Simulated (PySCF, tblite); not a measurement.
# C6H10BBrO2: geometry, infrared bands and NMR shifts

Wanted: the infrared bands and NMR shifts of C6H10BBrO2 (`COCCOBC#CCBr`), by calculation.

Programs: tblite 0.8.0 and PySCF 2.14.0, with density-fitted response routines of our own. Each step states its level of theory. These are calculated values for one molecule in the gas phase, unless marked as measured. Atoms are numbered from 0 throughout.

### 1 Starting geometry

20 atoms, charge 0, multiplicity 1; geometry from: force field or distance geometry start.

Bonds of the start (Å): C0–O1 1.41, O1–C2 1.39, C2–C3 1.52, C3–O4 1.40, O4–B5 1.48, B5–C6 1.53, C6–C7 1.20, C7–C8 1.47, C8–Br9 1.94, C0–H10 1.10, C0–H11 1.11, C0–H12 1.13, C2–H13 1.12, C2–H14 1.13, C3–H15 1.14, C3–H16 1.11, B5–H17 1.18, C8–H18 1.12, C8–H19 1.10.

### 2 Geometry optimisation with GFN2-xTB

What the job is given:

```
{"job": {"kind": "relax", "xc": "GFN2-xTB", "basis": "xTB"}, "charge": 0, "multiplicity": 1}
C      3.272700     2.096000     1.418300
O      2.643500     0.969400     0.841500
C      1.547000     1.369300     0.084400
C      0.873300     0.152300    -0.538400
O     -0.236000     0.554300    -1.290300
B     -0.878900    -0.634900    -1.887100
C     -2.033100    -1.320800    -1.157700
C     -2.936400    -1.859800    -0.571400
C     -4.039900    -2.523600     0.129000
Br    -3.761700    -2.396400     2.040500
H      4.131200     1.762700     2.018900
H      3.640600     2.784700     0.634100
H      2.564000     2.636400     2.113300
H      1.862500     2.046300    -0.749200
H      0.784500     1.905700     0.719600
H      0.555300    -0.525500     0.316700
H      1.631100    -0.373200    -1.161800
H     -0.538300    -1.026700    -2.948700
H     -5.001100    -2.018900    -0.129500
H     -4.085500    -3.586500    -0.163600
```

Run with:

```
OMP_NUM_THREADS=1 python probes_run.py task.json out
```

The driver reads the jobs from task.json and runs them one after another.

The program printed:

```text
step      E/eV     max force
  0    -852.32894    2.360
  1    -852.47819    2.602
  2    -852.49947    2.593
  3    -852.58340    0.518
  4    -852.59571    0.334
  5    -852.61225    0.231
  6    -852.61842    0.258
  7    -852.63433    0.289
  8    -852.64519    0.270
  9    -852.65650    0.265
 10    -852.66672    0.223
 11    -852.67888    0.324
 12    -852.69182    0.380
 13    -852.70575    0.355
 14    -852.71889    0.292
 15    -852.73168    0.304
 16    -852.74545    0.377
 17    -852.76001    0.435
 18    -852.77542    0.391
 19    -852.79344    0.364
 20    -852.81471    0.457
 21    -852.83981    0.561
 22    -852.86377    0.806
 23    -852.90735    0.544
 24    -852.95940    0.388
 25    -853.00124    0.507
 26    -853.04284    0.565
 27    -853.07328    0.374
 28    -853.09039    0.231
 29    -853.09814    0.322
 30    -853.10623    0.273
 31    -853.11990    0.279
 32    -853.13205    0.290
 33    -853.13751    0.159
 34    -853.14174    0.131
 35    -853.14579    0.160
 36    -853.14984    0.201
 37    -853.15344    0.144
 38    -853.15704    0.122
 39    -853.16161    0.152
 40    -853.16797    0.256
 41    -853.17645    0.313
 42    -853.18667    0.239
 43    -853.19803    0.291
 44    -853.20935    0.288
 45    -853.22028    0.319
 46    -853.23127    0.274
 47    -853.24261    0.335
 48    -853.25749    0.379
 49    -853.27405    0.266
 50    -853.28886    0.353
 51    -853.29500    0.232
 52    -853.30246    0.188
 53    -853.30868    0.371
 54    -853.31336    0.154
 55    -853.31768    0.147
 56    -853.32082    0.145
 57    -853.32468    0.220
 58    -853.32898    0.241
 59    -853.33351    0.176
 60    -853.33739    0.139
 61    -853.34097    0.163
 62    -853.34473    0.221
 63    -853.34834    0.213
 64    -853.35098    0.148
 65    -853.35320    0.095
 66    -853.35473    0.138
 67    -853.35594    0.131
 68    -853.35731    0.139
 69    -853.35857    0.080
 70    -853.35965    0.069
 71    -853.36056    0.069
 72    -853.36139    0.089
 73    -853.36229    0.095
 74    -853.36306    0.066
 75    -853.36355    0.066
 76    -853.36396    0.058
 77    -853.36452    0.074
 78    -853.36532    0.083
 79    -853.36608    0.060
 80    -853.36658    0.055
 81    -853.36693    0.048
 82    -853.36728    0.045
 83    -853.36764    0.062
 84    -853.36800    0.045
 85    -853.36839    0.054
 86    -853.36890    0.058
 87    -853.36957    0.055
 88    -853.37037    0.097
 89    -853.37128    0.100
 90    -853.37229    0.079
 91    -853.37331    0.069
 92    -853.37426    0.072
 93    -853.37520    0.069
 94    -853.37620    0.070
 95    -853.37726    0.098
 96    -853.37703    0.201
 97    -853.37916    0.081
 98    -853.38015    0.070
 99    -853.38307    0.105
100    -853.38450    0.087
101    -853.38695    0.120
102    -853.38825    0.107
103    -853.38931    0.081
104    -853.39046    0.080
105    -853.39155    0.110
106    -853.39276    0.080
107    -853.39384    0.068
108    -853.39476    0.088
109    -853.39616    0.098
110    -853.39741    0.080
111    -853.39838    0.081
112    -853.39885    0.098
113    -853.39972    0.060
114    -853.40029    0.077
115    -853.40097    0.076
116    -853.40147    0.063
117    -853.40196    0.045
118    -853.40233    0.046
119    -853.40269    0.059
120    -853.40310    0.048
121    -853.40362    0.047
122    -853.40438    0.055
123    -853.40503    0.099
124    -853.40627    0.075
125    -853.40725    0.063
126    -853.40790    0.056
127    -853.40828    0.052
128    -853.40894    0.052
129    -853.40965    0.062
130    -853.41043    0.074
131    -853.41099    0.092
132    -853.41083    0.095
133    -853.41179    0.038
134    -853.41208    0.050
135    -853.41258    0.058
136    -853.41293    0.045
137    -853.41338    0.046
138    -853.41379    0.071
139    -853.41414    0.058
140    -853.41467    0.044
141    -853.41528    0.044
142    -853.41567    0.038
143    -853.41590    0.048
144    -853.41610    0.034
145    -853.41635    0.052
146    -853.41673    0.066
147    -853.41718    0.054
148    -853.41760    0.055
149    -853.41798    0.053
150    -853.41831    0.045
151    -853.41859    0.037
152    -853.41884    0.032
153    -853.41906    0.027
154    -853.41924    0.027
155    -853.41936    0.028
156    -853.41945    0.027
157    -853.41951    0.020
158    -853.41956    0.015
159    -853.41958    0.014
160    -853.41960    0.011
161    -853.41963    0.012
162    -853.41967    0.023
163    -853.41972    0.021
164    -853.41978    0.026
165    -853.41984    0.017
166    -853.41994    0.023
167    -853.42007    0.039
168    -853.42022    0.042
169    -853.42034    0.034
170    -853.42041    0.013
171    -853.42044    0.011
172    -853.42047    0.015
173    -853.42050    0.013
174    -853.42053    0.017
175    -853.42057    0.017
176    -853.42064    0.025
177    -853.42074    0.034
178    -853.42088    0.047
179    -853.42104    0.035
180    -853.42123    0.029
181    -853.42139    0.024
182    -853.42146    0.015
183    -853.42149    0.012
184    -853.42151    0.008
```

Relaxation path: (not every step is listed)

```csv
step,energy from step 0 (eV),largest force (eV/Å)
0,0.0000,2.3598
1,-0.1493,2.6023
2,-0.1705,2.5934
3,-0.2545,0.5178
4,-0.2668,0.3338
5,-0.2833,0.2314
6,-0.2895,0.2579
7,-0.3054,0.2887
8,-0.3162,0.2696
25,-0.6723,0.5069
42,-0.8577,0.2392
59,-1.0046,0.1755
76,-1.0350,0.0576
93,-1.0463,0.0689
110,-1.0685,0.0803
127,-1.0793,0.0525
144,-1.0872,0.0343
161,-1.0907,0.0122
178,-1.0919,0.0466
179,-1.0921,0.0353
180,-1.0923,0.0291
181,-1.0924,0.0236
182,-1.0925,0.0146
183,-1.0925,0.0122
184,-1.0926,0.0081
```

Distances of close pairs at the start and the end, largest changes first:

```csv
bond,before (Å),after (Å),change (Å)
O4–B5,1.478,1.328,-0.149
C8–Br9,1.936,1.983,+0.047
C3–H15,1.137,1.095,-0.041
C0–H12,1.130,1.097,-0.033
C7–C8,1.466,1.434,-0.032
C2–H14,1.128,1.101,-0.027
C8–H18,1.116,1.091,-0.025
C2–H13,1.119,1.102,-0.017
```

The end geometry stands in the next job.

### 3 Infrared spectrum with GFN2-xTB

What the job is given:

```
{"job": {"kind": "ir", "xc": "GFN2-xTB", "basis": "xTB"}, "charge": 0, "multiplicity": 1}
C      3.228654     2.620049     1.021291
O      2.972401     1.439948     0.302146
C      1.634844     1.017518     0.399476
C      1.480215    -0.275266    -0.404628
O      0.176573    -0.766691    -0.261979
B     -0.706980    -0.887352    -1.246646
C     -2.087103    -1.410273    -0.873695
C     -3.197406    -1.811382    -0.623759
C     -4.503513    -2.285311    -0.267538
Br    -4.707887    -2.438243     1.698540
H      4.286698     2.836953     0.892102
H      2.633775     3.457898     0.637267
H      3.007765     2.492104     2.087980
H      0.954068     1.787024     0.000347
H      1.359377     0.831061     1.449291
H      2.176158    -1.023011    -0.009329
H      1.727649    -0.082467    -1.455412
H     -0.468688    -0.611190    -2.372645
H     -5.283425    -1.595660    -0.592080
H     -4.688322    -3.285030    -0.661941
```

The program printed:

```text
mode    cm-1     km/mol
  1      14.4      4.01
  2      29.7      2.81
  3      41.9      0.54
  4      58.1      1.19
  5      64.7      2.28
  6      98.7      3.49
  7     138.9      5.45
  8     180.2      6.26
  9     227.1      4.75
 10     244.0      2.62
 11     284.2      4.21
 12     308.9      3.17
 13     341.7      0.31
 14     384.0      8.83
 15     452.3      2.53
 16     499.9      1.11
 17     579.6      6.41
 18     773.9     83.40
 19     792.2     11.52
 20     831.2      0.01
 21     848.1      0.16
 22     986.4     70.79
 23    1013.5     13.88
 24    1050.3     30.69
 25    1065.2      8.68
 26    1107.4      0.36
 27    1111.4      2.44
 28    1123.2     99.65
 29    1138.0      5.84
 30    1171.6      6.28
 31    1173.8      9.67
 32    1193.3      5.17
 33    1204.2     91.88
 34    1249.7      7.07
 35    1293.1     23.36
 36    1341.1    350.20
 37    1357.6    133.48
 38    1389.7      1.18
 39    1405.9      0.16
 40    1467.5      6.58
 41    1469.6      0.55
 42    1487.3      6.94
 43    1495.1      0.28
 44    2313.0     65.61
 45    2509.1    183.68
 46    2838.9     54.00
 47    2874.0     38.17
 48    2899.1     51.74
 49    2917.9     47.82
 50    2922.0     57.28
 51    2943.3     40.12
 52    2973.3      1.30
 53    2975.9      5.05
 54    3033.4     19.61
```

The strongest bands and the atoms that carry them (share of the mass-weighted mode):

```csv
cm⁻¹,km/mol,atoms
774,83.4,"H17 57 %, B5 33 %"
986,70.8,"C2 16 %, C3 15 %, C0 14 %, O1 12 %"
1123,99.7,"O1 48 %, C0 23 %, C2 18 %"
1204,91.9,"C8 17 %, H18 12 %, H19 11 %"
1341,350.2,"B5 38 %, O4 27 %"
1358,133.5,"H13 16 %, H14 15 %, B5 14 %, C2 13 %"
2313,65.6,"C7 52 %, C6 47 %"
2509,183.7,H17 93 %
```

### 4 Shielding tensors: PBE0/pcSseg-1

Same as in step 3 but for these lines:

```diff
@@ -1,2 +1,2 @@
-{"job": {"kind": "ir", "xc": "GFN2-xTB", "basis": "xTB"}, "charge": 0, "multiplicity": 1}
+{"job": {"kind": "nmr", "xc": "PBE0", "basis": "pcSseg-1"}, "charge": 0, "multiplicity": 1}
 C      3.228654     2.620049     1.021291
```

With the program's defaults for keys left out, this is: GIAO PBE0/pcSseg-1 NMR shielding, non-relativistic, gas phase.

The program printed:

```text
coarse grid: 78672 points
cycle   1  E = -2982.8480159730  dE =  7.282e-02  |g| = 1.023e+00  |ddm| = 4.318e+00
cycle   2  E = -2982.6767273229  dE =  1.713e-01  |g| = 1.253e+00  |ddm| = 1.671e+00
cycle   3  E = -2982.9474664539  dE = -2.707e-01  |g| = 3.506e-01  |ddm| = 1.188e+00
cycle   4  E = -2982.9683760070  dE = -2.091e-02  |g| = 1.588e-01  |ddm| = 3.451e-01
cycle   5  E = -2982.9740062625  dE = -5.630e-03  |g| = 3.762e-02  |ddm| = 1.375e-01
cycle   6  E = -2982.9742844782  dE = -2.782e-04  |g| = 1.091e-02  |ddm| = 3.289e-02
cycle   7  E = -2982.9743090854  dE = -2.461e-05  |g| = 3.064e-03  |ddm| = 1.052e-02
cycle   8  E = -2982.9743105145  dE = -1.429e-06  |g| = 8.681e-04  |ddm| = 2.497e-03
final grid: 167672 points
cycle   9  E = -2982.9743332670  dE =  9.664e-08  |g| = 1.208e-03  |ddm| = 2.936e-03
cycle  10  E = -2982.9743328723  dE =  3.947e-07  |g| = 1.873e-03  |ddm| = 2.348e-03
cycle  11  E = -2982.9743335386  dE = -6.663e-07  |g| = 2.932e-04  |ddm| = 1.427e-03
cycle  12  E = -2982.9743335598  dE = -2.118e-08  |g| = 4.953e-05  |ddm| = 2.365e-04
cycle  13  E = -2982.9743335603  dE = -5.712e-10  |g| = 8.197e-06  |ddm| = 4.748e-05
converged SCF energy = -2982.9743335603

GIAO shielding tensors (ppm)
atom      isotropic    diamagn.    paramagn.     s11        s22        s33       span
  0 C      125.033     241.426    -116.393     94.047     97.431    183.619     89.572
  1 O      318.871     393.714     -74.843    296.677    313.047    346.889     50.212
  2 C      109.370     251.364    -141.994     76.574     88.402    163.135     86.561
  3 C      111.816     242.699    -130.883     80.682     91.958    162.807     82.124
  4 O      126.600     400.371    -273.772    -96.451    124.541    351.708    448.159
  5 B       67.599     198.138    -130.539     47.119     56.432     99.248     52.129
  6 C       81.708     256.701    -174.993      0.747      5.116    239.263    238.516
  7 C       75.663     274.433    -198.770     -8.946     -5.174    241.110    250.056
  8 C      155.137     252.648     -97.511    132.226    154.849    178.334     46.108
  9 Br    2089.398    3124.391   -1034.992   1360.315   1850.903   3056.977   1696.662
 10 H       27.741      25.458       2.283     23.797     25.231     34.195     10.398
 11 H       28.294      27.657       0.637     24.758     25.950     34.173      9.416
 12 H       28.290      27.432       0.858     24.809     25.953     34.109      9.300
 13 H       28.333      34.065      -5.732     25.411     27.892     31.697      6.287
 14 H       27.935      33.612      -5.677     24.817     27.503     31.487      6.670
 15 H       27.148      29.206      -2.058     23.246     27.673     30.526      7.280
 16 H       27.376      30.299      -2.923     23.990     28.428     29.710      5.720
 17 H       26.887      31.245      -4.357     24.932     27.388     28.342      3.410
 18 H       27.445      28.652      -1.207     20.442     26.928     34.966     14.524
 19 H       27.452      27.223       0.229     20.454     26.938     34.962     14.508
```

Run time: 2.1 min. Hardware: 1 thread of Arm Neoverse N1, shared host; peak memory 1.2 GiB.

Shifts follow as δ = σ(reference) − σ, with reference shieldings (ppm) from runs at the same level and on the same kind of geometry: ¹H TMS 31.72, ¹³C TMS 186.9, ¹⁷O H2O 336.1, ¹¹B BF3·OEt2 100.1, ⁷⁹Br HBr 2622. The references are single molecules in the gas phase, so shifts against H2O, NH3, PH3, H3PO4 or CFCl3 are not on the usual liquid scales and can be off by tens of ppm. Atoms listed in one row are averaged.

```csv
atoms,environment,σ (ppm),δ (ppm),δ scaled to CDCl3
C7,alkyne carbon,75.7,111.3,106.7
C6,alkyne carbon,81.7,105.2,100.8
C2,sp3 CH2 bonded to O,109.4,77.6,73.8
C3,sp3 CH2 bonded to O,111.8,75.1,71.4
C0,methyl carbon bonded to O,125.0,61.9,58.5
C8,propargylic sp3 CH2 bonded to Br,155.1,31.8,14.3
H17,"hydrogen on a boron bonded to C, O",26.89,4.83,–
"H15, H16",hydrogen on an sp3 CH2 bonded to O,27.26,4.45,4.31
"H18, H19",hydrogen on a propargylic sp3 CH2 bonded to Br,27.45,4.27,4.13
"H10, H11, H12",hydrogen on a methyl carbon bonded to O,28.11,3.61,3.51
"H13, H14",hydrogen on an sp3 CH2 bonded to O,28.13,3.58,3.48
O4,"oxygen bonded to C, B",126.6,209.5,–
O1,ether oxygen,318.9,17.2,–
B5,"boron bonded to C, O, H",67.6,32.5,–
Br9,bromine bonded to C,2089,533,–
```

The scaled column applies a straight-line fit of computed shieldings to shifts measured in CDCl3, with any fitted terms for Cl, Br or S neighbours (root-mean-square error 0.16 ppm for H, 1.9 ppm for C).

Charges from the same density, by scheme (e):

```csv
atoms,Mulliken,IAO,Hirshfeld,ESP fit
C0,-0.03,-0.20,-0.04,-0.18
O1,-0.53,-0.39,-0.14,-0.35
C2,0.04,-0.05,0.00,0.25
C3,0.08,-0.05,0.02,-0.14
O4,-0.46,-0.34,-0.14,-0.33
B5,0.38,0.23,0.18,0.76
C6,-0.13,-0.14,-0.12,-0.75
C7,-0.02,-0.01,-0.04,0.51
C8,-0.23,-0.30,-0.03,-0.69
Br9,-0.16,-0.06,-0.06,-0.06
```

Mayer bond orders: C0–O1 0.93, O1–C2 0.93, C2–C3 1.03, C3–O4 0.86, O4–B5 1.29, B5–C6 1.04, C6–C7 2.48, C7–C8 1.06, C8–Br9 1.05.

Orbitals, density, ELF and potential are computed afterwards from the orbital file.

Frontier orbitals at PBE0/pcSseg-1, with the share of their density that lies nearest to each atom:

```csv
orbital,energy (eV),lies on
HOMO,-7.67,O1 64 %; 4 H atoms about 7 % each
LUMO,-1.19,B5 30 %; C7 20 %; C6 13 %
```

ELF in a plane through or near 11 of the atoms.

Ten even steps from '0' (0.00) to '9' (1.00):
```
0000000000000000000000000000
0000000000000000000000000000
0000000000000000000035541000
0000000000000000000367874000
0000005720000000000588886200
0000009970010000000378786200
0000019980673000000036642000
0000338960883000011016620000
0004995141772040047665251000
0006998677421172158567597000
0003993647385585473526999200
0000650697484685482863699000
0000000573188351186751031000
0000000130599224244430000000
0000000000899217510100000000
0000000000498006400000000000
0000000000000001100000000000
0000000000000000000000000000
0000000000000000000000000000
0000000000000000000000000000
```
The map spans 16.7 Å across and 9.6 Å up, centred on the molecule. Atoms in the plane (x, y in Å): C0 (-4.2, 0.7), O1 (-3.3, -0.3), C2 (-2.0, 0.2), B5 (1.2, -1.1), C6 (2.6, -0.5), C7 (3.7, -0.1), C8 (5.0, 0.5), H10 (-5.2, 0.3), H12 (-4.1, 1.7), H16 (-1.2, -1.9), H19 (5.7, -0.1).

On the surface of density 0.002 e/bohr³ the electrostatic potential runs from -1.17 V near O1 to 1.22 V near H19.

### 5 Summary of results

```
                                                              quantity                                     value
                             strongest single infrared mode (GFN2-xTB)                     1341 cm⁻¹, 350 km/mol
                                          zero-point energy (GFN2-xTB)                             93.9 kcal/mol
                                ¹³C shifts against TMS (PBE0/pcSseg-1)  111.3, 105.2, 77.6, 75.1, 61.9, 31.8 ppm
¹H shifts against TMS (PBE0/pcSseg-1, means over atoms taken as alike)          4.83, 4.45, 4.27, 3.61, 3.58 ppm
                                ¹⁷O shifts against H2O (PBE0/pcSseg-1)                           209.5, 17.2 ppm
                           ¹¹B shifts against BF3·OEt2 (PBE0/pcSseg-1)                                  32.5 ppm
                               ⁷⁹Br shifts against HBr (PBE0/pcSseg-1)                                   533 ppm
                                 surface potential, least and greatest                        -1.17 V and 1.22 V
```

Relaxing lowered the energy by 1.093 eV in 184 steps; the close pair that moved most is O4–B5, from 1.478 to 1.328 Å. All 54 modes are real, so the xTB geometry is a minimum. GFN2-xTB is a fitted tight-binding method: band positions and strengths are rough. Its intensities can rank the bands wrongly. C8 stands next to heavy halogen, whose spin-orbit shielding this run leaves out, so the computed shift lies too far downfield, most of all for carbon beside Br or I. At PBE0/pcSseg-1: The largest span, 1697 ppm, is at Br9, where the paramagnetic term is -1035 ppm. At PBE0/pcSseg-1, counted by nearest atom on the grid, the HOMO lies on O1 64 %; 4 H atoms about 7 % each, the LUMO on B5 30 %; C7 20 %. Spin-orbit coupling is left out, which matters for shieldings and couplings at and beside the heavy atoms.
